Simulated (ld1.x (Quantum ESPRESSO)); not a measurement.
# An ultrasoft potential for aluminium, from input to tests

Do these settings give a usable potential? It is generated, then checked for transferability, scattering, ghosts and hardness.

Program: ld1.x (Quantum ESPRESSO) 7.5. Reference atom: LDA (PZ), scalar-relativistic, spherical and spin-unpolarised. All values are calculated.

### Step 1. The atom and the settings

The settings as typed:

```
element                 : aluminium (Al, Z = 13)
type                    : ultrasoft
frozen core             : [Ne]
valence charge          : 3
reference configuration : 3s2 3p1
partial waves           : 3s (bound): rcut 1.60, rcutus 2.00 bohr; 3s channel at 1.1 Ry: rcut 1.60, rcutus 2.00 bohr; 3p (bound): rcut 2.30, rcutus 3.10 bohr; 3p channel at 4.2 Ry: rcut 2.30, rcutus 3.10 bohr
local potential         : all-electron potential smoothed inside 2.65 bohr (lloc = -1)
core correction         : not asked for
augmentation charge     : built from norm-conserving waves at rcut, not smoothed further
```

The nodes and maxima of the atom's own shells, from an earlier all-electron run, set the scale for the radii.

All-electron outer shells of the reference configuration (LDA (PZ), scalar-relativistic, ld1.x):

| shell | level (eV) | outermost node (bohr) | outermost maximum (bohr) |
| --- | --- | --- | --- |
| 2s | -107.50 | 0.17 | 0.50 |
| 2p | -69.71 | – | 0.43 |
| 3s | -7.84 | 0.80 | 2.06 |
| 3p | -2.79 | 0.82 | 2.64 |

### Step 2. Generation

File Al.in:

```
 &input
   title='Al', zed=13., rel=1, dft='PZ', iswitch=3,
   config='[Ne] 3s2 3p1',
   nld=2, rlderiv=3.35, eminld=-3.0, emaxld=5.0, deld=0.02
 /
 &inputp
   pseudotype=3, tm=.true., lloc=-1, rcloc=2.65,
   nlcc=.false.,
   file_pseudopw='Al.UPF', file_wfcaegen='ae.wfc', file_wfcncgen='nc.wfc', file_beta='beta', file_chi='chi', file_wfcusgen='us.wfc'
 /
4
3S  1  0   2.00   0.00  1.60  2.00  0.0
3S  1  0   0.00   1.10  1.60  2.00  0.0
3P  2  1   1.00   0.00  2.30  3.10  0.0
3P  2  1   0.00   4.20  2.30  3.10  0.0
 &test
   configts(1)='3s2 3p1'
 /
```

Command:

```console
$ ld1.x < Al.in > Al.out
```

What the program wrote to Al.out (without the banner and most projector matrices):

```text
     Program LD1 v.7.5
     --------------------------- All-electron run ----------------------------

     Al
     scalar relativistic calculation

     atomic number is 13.00
     dft =PZ   lsd =0 sic =0 latt =0  beta=0.20 tr2=1.0E-14
     Exchange-correlation= PZ
                           (   1   1   0   0   0   0   0)
     mesh =1135 r(mesh) = 100.48924 a.u. xmin = -7.00 dx = 0.01250
     1 Ry =  13.60569312 eV, c = 137.03599908

     n l     nl                  e(Ry)          e(Ha)          e(eV)
     1 0     1S 1( 2.00)      -110.5641       -55.2820     -1504.3012
     2 0     2S 1( 2.00)        -7.9008        -3.9504      -107.4954
     2 1     2P 1( 6.00)        -5.1237        -2.5619       -69.7115
     3 0     3S 1( 2.00)        -0.5759        -0.2880        -7.8357
     3 1     3P 1( 1.00)        -0.2050        -0.1025        -2.7889

     final scf error:  4.2E-15 reached in  21 iterations

     Etot =    -483.527466 Ry,    -241.763733 Ha,   -6578.726321 eV

     Ekin =     483.888145 Ry,     241.944073 Ha,    6583.633613 eV
     Encl =   -1158.185239 Ry,    -579.092619 Ha,  -15757.912938 eV
     Eh   =     225.717896 Ry,     112.858948 Ha,    3071.048423 eV
     Exc  =     -34.948269 Ry,     -17.474134 Ha,    -475.495419 eV

     normalization and overlap integrals

     s(1S/1S) =  1.000000  <r> =   0.1206  <r2> =    0.0196  r(max) =   0.0789
     s(2S/2S) =  1.000000  <r> =   0.6291  <r2> =    0.4751  r(max) =   0.4954
     s(2P/2P) =  1.000000  <r> =   0.6047  <r2> =    0.4656  r(max) =   0.4264
     s(3S/3S) =  1.000000  <r> =   2.5337  <r2> =    7.5170  r(max) =   2.0597
     s(3P/3P) =  1.000000  <r> =   3.4387  <r2> =   14.2581  r(max) =   2.6447

     ------------------------ End of All-electron run ------------------------

     --------------------- Generating US pseudopotential ---------------------

      Generating local potential from pseudized AE potential:
      Matching radius rcloc =   2.6500

      Local pseudo, rcloc= 2.678 Estimated cut-off energy=     3.35 Ry

      Wfc   3S  rcut= 1.584  Using Troullier-Martins method
      Wfc-us  3S rcutus= 1.984  Estimated cut-off energy=    11.16 Ry

      Wfc   3S  rcut= 1.584  Using Troullier-Martins method
      Wfc-us  3S rcutus= 1.984  Estimated cut-off energy=    14.39 Ry

      Wfc   3P  rcut= 2.305  Using Troullier-Martins method
      Wfc-us  3P rcutus= 3.111  Estimated cut-off energy=     7.90 Ry

      Wfc   3P  rcut= 2.305  Using Troullier-Martins method
      Wfc-us  3P rcutus= 3.111  Estimated cut-off energy=    10.48 Ry

     ------------------- End of pseudopotential generation -------------------

     [... the all-electron block is printed once more ...]


     Computing logarithmic derivative in   3.33282
     Computing logarithmic derivative in   3.33282
     Computing the partial wave expansion
     R is outside the sphere for l=    0 j= 0.00
     R is outside the sphere for l=    0 j= 0.00
     R is outside the sphere for l=    1 j= 0.00
     R is outside the sphere for l=    1 j= 0.00

     ---------------------- Testing the pseudopotential ----------------------

     Al
     scalar relativistic calculation

     atomic number is 13.00   valence charge is  3.00
     dft =PZ   lsd =0 sic =0 latt =0  beta=0.20 tr2=1.0E-14
     mesh =1135 r(mesh) = 100.48924 xmin = -7.00 dx = 0.01250

     n l     nl             e AE (Ry)        e PS (Ry)    De AE-PS (Ry)
     1 0     3S   1( 2.00)       -0.57591       -0.57591        0.00000
     2 1     3P   1( 1.00)       -0.20498       -0.20498        0.00000

     eps = 9.2E-17  iter =  3

     Etot =    -483.527466 Ry,    -241.763733 Ha,   -6578.726321 eV
     Etotps =    -3.893174 Ry,      -1.946587 Ha,     -52.969337 eV

     Ekin =       1.249194 Ry,       0.624597 Ha,      16.996144 eV
     Encl =      -7.319943 Ry,      -3.659972 Ha,     -99.592900 eV
     Ehrt =       2.890388 Ry,       1.445194 Ha,      39.325728 eV
     Ecxc =      -1.174108 Ry,      -0.587054 Ha,     -15.974553 eV
     Epseu=       0.461296 Ry,       0.230648 Ha,       6.276245 eV

     ---------------------- End of pseudopotential test ----------------------
```

Wall time 1.4 s (1 thread, shared host). This counts the later configuration tests of the new file too.

Partial waves on a coarse radial grid (AE all-electron, PS pseudo):

| r (bohr) | 3p AE | 3p PS | 3s AE | 3s PS |
| --- | --- | --- | --- | --- |
| 0.155 | -0.1297 | 0.0068 | 0.0149 | 0.0594 |
| 0.310 | -0.2149 | 0.0268 | -0.2507 | 0.1197 |
| 0.465 | -0.1979 | 0.0587 | -0.2952 | 0.1816 |
| 0.620 | -0.1241 | 0.1009 | -0.1922 | 0.2452 |
| 0.775 | -0.0276 | 0.1508 | -0.0304 | 0.3102 |
| 0.930 | 0.0728 | 0.2057 | 0.1392 | 0.3756 |
| 1.085 | 0.1676 | 0.2629 | 0.2921 | 0.4399 |
| 1.240 | 0.2525 | 0.3194 | 0.4185 | 0.5007 |
| 1.395 | 0.3259 | 0.3728 | 0.5165 | 0.5558 |
| 1.550 | 0.3874 | 0.4210 | 0.5878 | 0.6027 |
| 1.705 | 0.4377 | 0.4624 | 0.6354 | 0.6392 |
| 1.860 | 0.4776 | 0.4962 | 0.6630 | 0.6633 |
| 2.015 | 0.5079 | 0.5221 | 0.6740 | 0.6740 |
| 2.170 | 0.5297 | 0.5402 | 0.6718 | 0.6718 |
| 2.325 | 0.5440 | 0.5514 | 0.6592 | 0.6592 |
| 2.480 | 0.5520 | 0.5566 | 0.6388 | 0.6388 |
| 2.635 | 0.5544 | 0.5568 | 0.6128 | 0.6128 |
| 2.790 | 0.5523 | 0.5531 | 0.5828 | 0.5828 |
| 2.945 | 0.5463 | 0.5464 | 0.5504 | 0.5504 |
| 3.100 | 0.5372 | 0.5372 | 0.5167 | 0.5167 |
| 3.255 | 0.5255 | 0.5255 | 0.4825 | 0.4825 |
| 3.410 | 0.5118 | 0.5118 | 0.4486 | 0.4486 |
| 3.565 | 0.4965 | 0.4965 | 0.4154 | 0.4154 |
| 3.720 | 0.4801 | 0.4801 | 0.3834 | 0.3834 |
| 3.875 | 0.4628 | 0.4628 | 0.3528 | 0.3528 |
| 4.030 | 0.4449 | 0.4449 | 0.3238 | 0.3238 |

### Step 3. Configuration tests

File Al.test.in:

```
 &input
   title='Al', zed=13., rel=1, dft='PZ', iswitch=2,
   config='[Ne] 3s2 3p1'
 /
 &test
   file_pseudo='Al.UPF', nconf=10,
   configts(1)='3s2 3p1',
   configts(2)='3s2 3p0',
   configts(3)='3s1 3p0',
   configts(4)='3s2 3p0.5',
   configts(5)='3s2 3p1.3',
   configts(6)='3s1 3p2',
   configts(7)='3s0 3p3',
   configts(8)='3s1 3p1',
   configts(9)='3s2 3p1', lsdts(9)=1,
   configts(10)='3s1 3p0', lsdts(10)=1
 /
```

Command:

```console
$ ld1.x < Al.test.in > Al.test.out
```

Al.test.out, the pseudopotential blocks:

```text
     ---------------------- Testing the pseudopotential ----------------------

     Al
     scalar relativistic calculation

     atomic number is 13.00   valence charge is  3.00
     dft =PZ   lsd =0 sic =0 latt =0  beta=0.20 tr2=1.0E-14
     mesh =1135 r(mesh) = 100.48924 xmin = -7.00 dx = 0.01250

     n l     nl             e AE (Ry)        e PS (Ry)    De AE-PS (Ry)
     1 0     3S   1( 2.00)       -0.57591       -0.57591        0.00000
     2 1     3P   1( 1.00)       -0.20498       -0.20498        0.00000

     eps = 9.2E-17  iter =  3

     Etot =    -483.527466 Ry,    -241.763733 Ha,   -6578.726321 eV
     Etotps =    -3.893174 Ry,      -1.946587 Ha,     -52.969337 eV

     Ekin =       1.249194 Ry,       0.624597 Ha,      16.996144 eV
     Encl =      -7.319943 Ry,      -3.659972 Ha,     -99.592900 eV
     Ehrt =       2.890388 Ry,       1.445194 Ha,      39.325728 eV
     Ecxc =      -1.174108 Ry,      -0.587054 Ha,     -15.974553 eV
     Epseu=       0.461296 Ry,       0.230648 Ha,       6.276245 eV

     ---------------------- End of pseudopotential test ----------------------

     ---------------------- Testing the pseudopotential ----------------------

     Al
     [...]
     n l     nl             e AE (Ry)        e PS (Ry)    De AE-PS (Ry)
     1 0     3S   1( 2.00)       -1.09686       -1.09563       -0.00123
     2 1     3P   1( 0.00)       -0.67303       -0.67158       -0.00145

     eps = 1.2E-15  iter =  8

     Etot =    -483.097743 Ry,    -241.548871 Ha,   -6572.879633 eV
     Etotps =    -3.463651 Ry,      -1.731826 Ha,     -47.125377 eV
     dEtot_ae =       0.429724 Ry
     dEtot_ps =       0.429523 Ry,   Delta E=       0.000200 Ry

     [...]
     ---------------------- End of pseudopotential test ----------------------

     ---------------------- Testing the pseudopotential ----------------------

     Al
     [...]
     n l     nl             e AE (Ry)        e PS (Ry)    De AE-PS (Ry)
     1 0     3S   1( 1.00)       -1.75925       -1.74558       -0.01367  !
     2 1     3P   1( 0.00)       -1.27835       -1.26344       -0.01491  !

     eps = 7.1E-15  iter =  6

     Etot =    -481.673544 Ry,    -240.836772 Ha,   -6553.502421 eV
     Etotps =    -2.045299 Ry,      -1.022649 Ha,     -27.827709 eV
     dEtot_ae =       1.853922 Ry
     dEtot_ps =       1.847876 Ry,   Delta E=       0.006047 Ry

     [...]
     ---------------------- End of pseudopotential test ----------------------

     ---------------------- Testing the pseudopotential ----------------------

     Al
     [...]
     n l     nl             e AE (Ry)        e PS (Ry)    De AE-PS (Ry)
     1 0     3S   1( 2.00)       -0.82198       -0.82209        0.00011
     2 1     3P   1( 0.50)       -0.42514       -0.42516        0.00003

     eps = 8.5E-15  iter =  9

     Etot =    -483.371280 Ry,    -241.685640 Ha,   -6576.601294 eV
     Etotps =    -3.736947 Ry,      -1.868473 Ha,     -50.843753 eV
     dEtot_ae =       0.156187 Ry
     dEtot_ps =       0.156227 Ry,   Delta E=      -0.000041 Ry

     [...]
     ---------------------- End of pseudopotential test ----------------------

     ---------------------- Testing the pseudopotential ----------------------

     Al
     [...]
     n l     nl             e AE (Ry)        e PS (Ry)    De AE-PS (Ry)
     1 0     3S   1( 2.00)       -0.44704       -0.44682       -0.00021
     2 1     3P   1( 1.30)       -0.09059       -0.09045       -0.00014

     eps = 1.4E-15  iter =  6

     Etot =    -483.571403 Ry,    -241.785702 Ha,   -6579.324114 eV
     Etotps =    -3.937091 Ry,      -1.968546 Ha,     -53.566857 eV
     dEtot_ae =      -0.043937 Ry
     dEtot_ps =      -0.043917 Ry,   Delta E=      -0.000020 Ry

     [...]
     ---------------------- End of pseudopotential test ----------------------

     ---------------------- Testing the pseudopotential ----------------------

     Al
     [...]
     n l     nl             e AE (Ry)        e PS (Ry)    De AE-PS (Ry)
     1 0     3S   1( 1.00)       -0.63716       -0.63677       -0.00038
     2 1     3P   1( 2.00)       -0.25069       -0.25101        0.00032

     eps = 9.2E-15  iter = 14

     Etot =    -483.148556 Ry,    -241.574278 Ha,   -6573.570989 eV
     Etotps =    -3.514604 Ry,      -1.757302 Ha,     -47.818627 eV
     dEtot_ae =       0.378910 Ry
     dEtot_ps =       0.378570 Ry,   Delta E=       0.000340 Ry

     [...]
     ---------------------- End of pseudopotential test ----------------------

     ---------------------- Testing the pseudopotential ----------------------

     Al
     [...]
     n l     nl             e AE (Ry)        e PS (Ry)    De AE-PS (Ry)
     1 0     3S   1( 0.00)       -0.68961       -0.68843       -0.00118
     2 1     3P   1( 3.00)       -0.28998       -0.29072        0.00074

     eps = 3.2E-15  iter = 10

     Etot =    -482.755335 Ry,    -241.377667 Ha,   -6568.220939 eV
     Etotps =    -3.122594 Ry,      -1.561297 Ha,     -42.485059 eV
     dEtot_ae =       0.772131 Ry
     dEtot_ps =       0.770580 Ry,   Delta E=       0.001551 Ry

     [...]
     ---------------------- End of pseudopotential test ----------------------

     ---------------------- Testing the pseudopotential ----------------------

     Al
     [...]
     n l     nl             e AE (Ry)        e PS (Ry)    De AE-PS (Ry)
     1 0     3S   1( 1.00)       -1.15566       -1.15457       -0.00109
     2 1     3P   1( 1.00)       -0.72388       -0.72304       -0.00083

     eps = 3.6E-17  iter =  8

     Etot =    -482.670025 Ry,    -241.335012 Ha,   -6567.060235 eV
     Etotps =    -3.035912 Ry,      -1.517956 Ha,     -41.305693 eV
     dEtot_ae =       0.857441 Ry
     dEtot_ps =       0.857262 Ry,   Delta E=       0.000180 Ry

     [...]
     ---------------------- End of pseudopotential test ----------------------

     ---------------------- Testing the pseudopotential ----------------------

     Al
     [...]
     n l     nl             e AE (Ry)        e PS (Ry)    De AE-PS (Ry)
     1 0     3S   1( 1.00)       -0.59287       -0.59449        0.00162
     2 1     3P   1( 1.00)       -0.22059       -0.22116        0.00057
     1 0     3S   2( 1.00)       -0.54881       -0.54595       -0.00286
     2 1     3P   2( 0.00)       -0.18010       -0.17874       -0.00136

     eps = 7.2E-15  iter =  7

     Etot =    -483.537442 Ry,    -241.768721 Ha,   -6578.862050 eV
     Etotps =    -3.903643 Ry,      -1.951821 Ha,     -53.111764 eV
     dEtot_ae =      -0.009976 Ry
     dEtot_ps =      -0.010468 Ry,   Delta E=       0.000492 Ry

     [...]
     ---------------------- End of pseudopotential test ----------------------

     ---------------------- Testing the pseudopotential ----------------------

     Al
     [...]
     n l     nl             e AE (Ry)        e PS (Ry)    De AE-PS (Ry)
     1 0     3S   1( 1.00)       -1.80641       -1.80231       -0.00410
     2 1     3P   1( 0.00)       -1.32028       -1.31019       -0.01008  !
     1 0     3S   2( 0.00)       -1.65388       -1.54095       -0.11294  !
     2 1     3P   2( 0.00)       -1.17855       -1.09651       -0.08204  !

     eps = 2.9E-18  iter =  7

     Etot =    -481.704947 Ry,    -240.852474 Ha,   -6553.929691 eV
     Etotps =    -2.086492 Ry,      -1.043246 Ha,     -28.388172 eV
     dEtot_ae =       1.822519 Ry
     dEtot_ps =       1.806682 Ry,   Delta E=       0.015836 Ry

     [...]
     ---------------------- End of pseudopotential test ----------------------
```

Excitation and ionisation energies from 3s2 3p1, with the error of the potential. Spin-polarised rows fill open shells by Hund's rule and count from the unpolarised reference. The frozen-core shift comes from a second all-electron run, not shown, with the core orbitals held at their reference shape; it is that run's ΔE less the relaxed one.

| valence configuration | charge | ΔE all-electron (eV) | error AE − PS (meV) | frozen-core shift (meV) |
| --- | --- | --- | --- | --- |
| 3s2 3p0 | +1 | 5.847 | +2.7 | +1.3 |
| 3s1 3p0 | +2 | 25.224 | +82 | +27 |
| 3s2 3p0.5 | +0.5 | 2.125 | -0.6 | +0.2 |
| 3s2 3p1.3 | -0.3 | -0.598 | -0.3 | 0.0 |
| 3s1 3p2 | 0 | 5.155 | +4.6 | +1.4 |
| 3s0 3p3 | 0 | 10.505 | +21 | +5.7 |
| 3s1 3p1 | +1 | 11.666 | +2.4 | +5.4 |
| 3s2 3p1 (spin-polarised) | 0 | -0.136 | +6.7 | +0.1 |
| 3s1 3p0 (spin-polarised) | +2 | 24.797 | +215 | +32 |

### Step 4. Does it scatter like the atom?

Taken from the files of the generation run. The phase is arctan(r·u′/u) with u = r·R, unwrapped, with energies in Ry. A pole is an energy at which the radial function vanishes at the test radius. The pseudo phase is shifted by a multiple of π to meet the all-electron one at the reference energy. Levels narrower than the energy grid can be missing from the poles. The last column is the largest difference on the grid between −1 and +1 Ry.

```tsv
channel	radius (bohr)	reference (Ry)	poles AE	poles PS	window around the reference with phases within 0.05 rad (Ry)	largest difference near zero (rad)
s	3.33	-0.58	-0.14, 3.89	-0.14, 3.94	the whole range	0.000
p	3.33	-0.20	0.51, 4.42	0.56	below 1.1	0.032
```

Phases (rad) along the scan:

| E (Ry) | p AE | p PS | s AE | s PS |
| --- | --- | --- | --- | --- |
| -3.00 | 1.385 | 1.387 | 1.376 | 1.376 |
| -2.52 | 1.365 | 1.367 | 1.351 | 1.351 |
| -2.04 | 1.337 | 1.339 | 1.313 | 1.313 |
| -1.56 | 1.290 | 1.294 | 1.240 | 1.240 |
| -1.08 | 1.200 | 1.205 | 1.016 | 1.016 |
| -0.60 | 0.910 | 0.917 | -0.907 | -0.907 |
| -0.12 | -0.868 | -0.866 | -1.578 | -1.578 |
| 0.36 | -1.508 | -1.494 | -1.737 | -1.737 |
| 0.84 | -1.674 | -1.642 | -1.897 | -1.897 |
| 1.32 | -1.816 | -1.739 | -2.306 | -2.305 |
| 1.80 | -2.116 | -1.855 | -3.783 | -3.774 |
| 2.28 | -3.495 | -2.092 | -4.401 | -4.396 |
| 2.76 | -4.364 | -2.960 | -4.567 | -4.564 |
| 3.24 | -4.556 | -4.136 | -4.646 | -4.643 |
| 3.72 | -4.640 | -4.450 | -4.698 | -4.694 |
| 4.20 | -4.693 | -4.570 | -4.739 | -4.733 |
| 4.68 | -4.734 | -4.637 | -4.778 | -4.770 |

### Step 5. Cutoff and ghost test in a Bessel basis

A separate test, outside the generator: the pseudo-atom's Hamiltonian at the reference potential is diagonalised in spherical Bessel functions j_l(qr) that vanish at 20 bohr, with q² up to the cutoff.

Even at 400 Ry an occupied level stays 214 mRy from its reference, so no cutoffs are read; the levels have long settled, so the basis size isn't the cause: the level found isn't the valence state, or the test fails for this file. The ghost test is not conclusive.

### Step 6. Outcome

| quantity | value |
| --- | --- |
| cutoffs | not determined |
| bound ghosts | not determined |
| largest test error (AE − PS), unpolarised tests | +82 meV, for 3s1 3p0 |
| largest phase difference near zero energy, channels read | 0.032 rad |
| lowest eigenvalue of the overlap (Bessel basis) | 0.306 (s) |

In words: The worst unpolarised test, 3s1 3p0, is off by 82 meV on 25.2 eV; by total energies transferability rates as fair. Even at 400 Ry an occupied level stays 214 mRy from its reference, so no cutoffs are read; the levels have long settled, so the basis size isn't the cause: the level found isn't the valence state, or the test fails for this file. Ghosts could not be judged. Of the channels read, p scatters worst near zero energy, by up to 0.03 rad. These are tests on the free atom; a crystal test is still owed.
